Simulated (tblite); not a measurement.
# C3H9AsB2O: the cost of one run

The runs use tblite 0.8.0 and PySCF 2.14.0, with density-fitted response routines of our own; the level of theory stands in each step. All values are computed, except where a source is named. Atoms count from 0, in the outputs and in this text.

### 1 The molecule as given

16 atoms, charge 0, multiplicity 1; geometry from: force field or distance geometry start.

Bonds of the start (Å): C0–C1 1.35, C1–B2 1.58, B2–C3 1.61, C3–As4 1.97, As4–B5 2.05, B5–O6 1.51, O6–C1 1.40, C0–H7 1.08, C0–H8 1.08, B2–H9 1.17, C3–H10 1.10, C3–H11 1.12, As4–H12 1.57, As4–H13 1.56, B5–H14 1.20, B5–H15 1.18.

### 2 Geometry optimisation with GFN2-xTB

Job settings and geometry (Å):

```
{"job": {"kind": "relax", "xc": "GFN2-xTB", "basis": "xTB"}, "charge": 0, "multiplicity": 1}
C      2.639700    -0.219500     0.481500
C      1.338400    -0.003900     0.207200
B      0.504600    -1.179100    -0.436700
C     -1.028000    -0.964100    -0.862800
As    -1.939700     0.169300     0.470800
B     -0.602400     1.698800     0.210400
O      0.786600     1.235000     0.565400
H      3.122300    -1.152200     0.250900
H      3.228600     0.559800     0.945000
H      0.975200    -2.247000    -0.570300
H     -1.073600    -0.484500    -1.851100
H     -1.539400    -1.959100    -0.910200
H     -3.270500     0.484800    -0.292100
H     -1.630000    -0.606300     1.783700
H     -0.901100     2.626700     0.910500
H     -0.618200     2.050200    -0.913700
```

Run with:

```console
$ OMP_NUM_THREADS=1 python probes_run.py task.json out
```

This one command runs all jobs of the session in turn.

**Question.** How long does this first job take on 1 thread of Arm Neoverse N1, shared host, and how much memory does it need?

About 1.6 s, with a peak of 0.18 GiB.
